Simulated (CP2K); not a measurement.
# C3H6SSi (SMILES S[SiH2]C1=CC1) in CP2K

Aim: energy and forces of C3H6SSi.

The results are computed with CP2K 2026.2.

1 further run of the same task is left out (it didn't finish).

## 1. The system as given

The species is C3H6SSi (11 atoms), meant as a singlet with charge 0. SMILES: `S[SiH2]C1=CC1`. Geometry: relaxed at GFN2-xTB. This is one conformer, not always the lowest.

Bond lengths: S1–Si2 2.159 Å, Si2–C3 1.851 Å, C3–C4 1.307 Å, C3–C5 1.521 Å, C4–C5 1.488 Å, S1–H6 1.324 Å, Si2–H7 1.454 Å, Si2–H8 1.459 Å, C4–H9 1.062 Å, C5–H10 1.084 Å, C5–H11 1.084 Å. Some angles: S1–Si2–C3 107.9°, Si2–C3–C4 153.1°, Si2–C3–C5 143.9°, C4–C3–C5 63.0°, C3–C4–C5 65.6°, C3–C5–C4 51.5°, S1–Si2–H7 103.3°, S1–Si2–H8 108.0°, C3–Si2–H7 111.9°, C3–Si2–H8 110.5°.

## 2. The job

The input, calc.inp:

```
&FORCE_EVAL
  METHOD QUICKSTEP
  &DFT
    CHARGE 0
    MULTIPLICITY 1
    &QS
      METHOD MNDOD
      EPS_DEFAULT 1.0E-10
      &SE
        &COULOMB
          CUTOFF [angstrom] 50
          RC_RANGE [angstrom] 0
        &END COULOMB
        &EXCHANGE
          CUTOFF [angstrom] 50
          RC_RANGE [angstrom] 0
        &END EXCHANGE
      &END SE
    &END QS
    &POISSON
      PERIODIC NONE
      POISSON_SOLVER ANALYTIC
    &END POISSON
    &SCF
      SCF_GUESS ATOMIC
      EPS_SCF 1.0E-07
      MAX_SCF 80
      ADDED_MOS 2
      &DIAGONALIZATION
        ALGORITHM STANDARD
      &END DIAGONALIZATION
      &MIXING
        METHOD DIRECT_P_MIXING
        ALPHA 0.4
      &END MIXING
    &END SCF
    &PRINT
      &MOMENTS
        PERIODIC F
        REFERENCE COM
        MAX_MOMENT 1
      &END MOMENTS
      &MO ON
        ENERGIES T
        OCCUPATION_NUMBERS T
        NDIGITS 6
        &EACH
          QS_SCF 0
        &END EACH
        ADD_LAST NUMERIC
      &END MO
      &HIRSHFELD OFF
      &END HIRSHFELD
    &END PRINT
  &END DFT
  &SUBSYS
    &CELL
      ABC [angstrom] 13 12.2 11.3
      PERIODIC NONE
    &END CELL
    &COORD
      S     -2.172770    -0.922580    -1.384760
      Si    -0.719440    -1.368890     0.148050
      C      0.384510     0.105150     0.333700
      C      0.883570     1.111050     1.002550
      C      1.367710     1.003500    -0.399990
      H     -2.621370     0.202630    -0.849300
      H     -0.007390    -2.516750    -0.389870
      H     -1.440380    -1.625750     1.390250
      H      0.955960     1.678270     1.897910
      H      1.000040     1.693870    -1.150950
      H      2.369560     0.639490    -0.597590
    &END COORD
    &TOPOLOGY
      &CENTER_COORDINATES
      &END CENTER_COORDINATES
    &END TOPOLOGY
  &END SUBSYS
  &PRINT
    &FORCES ON
    &END FORCES
  &END PRINT
&END FORCE_EVAL
&GLOBAL
  PROJECT calc
  RUN_TYPE FREQ
  PRINT_LEVEL MEDIUM
&END GLOBAL
```

Launch:

```sh
OMP_NUM_THREADS=1 cp2k.psmp calc.inp > calc.out
```

The program printed:

```text
*******************************************************************************
 *   ___                                                                       *
 *  /   \                                                                      *
 * [ABORT]                                                                     *
 *  \___/                   invalid value for enumeration:FREQ                 *
 *    |                                                                        *
 *  O/|                                                                        *
 * /| |                                                                        *
 * / \                                     input/input_enumeration_types.F:215 *
 *******************************************************************************

 ===== Routine Calling Stack =====

            4 val_create_parsing
            3 section_vals_parse
            2 section_vals_parse
            1 read_input

Program received signal SIGABRT: Process abort signal.

Backtrace for this error:
#0  0x5e74a395f957 in ???
#1  0x5e74c4214cac in __pthread_kill_implementation
#2  0x5e74c41bbfb7 in raise
#3  0x5e74c41a5d37 in abort
#4  0x5e74a4032d83 in ???
#5  0x5e74a4034297 in ???
#6  0x5e74a4034497 in ???
#7  0x5e74a419226f in ???
#8  0x5e74a41a183b in ???
#9  0x5e74a41a367b in ???
#10  0x5e74a41a38f7 in ???
#11  0x5e74a3a79807 in ???
#12  0x5e74a42e4e8b in ???
#13  0x5e74a42e9d0b in ???
#14  0x5e74a3a00db3 in ???
#15  0x5e74a39fef13 in ???
#16  0x5e74c41a6573 in __libc_start_call_main
#17  0x5e74c41a6657 in __libc_start_main_impl
#18  0x5e74a39ff06f in ???
#19  0xffffffffffffffff in ???
```

It took 0.16 s on 1 thread of Arm Neoverse V2, shared host.

## 3. Reading the log

The input was rejected.

The log says `\___/                   invalid value for enumeration:FREQ`. What is wrong: unknown run type.
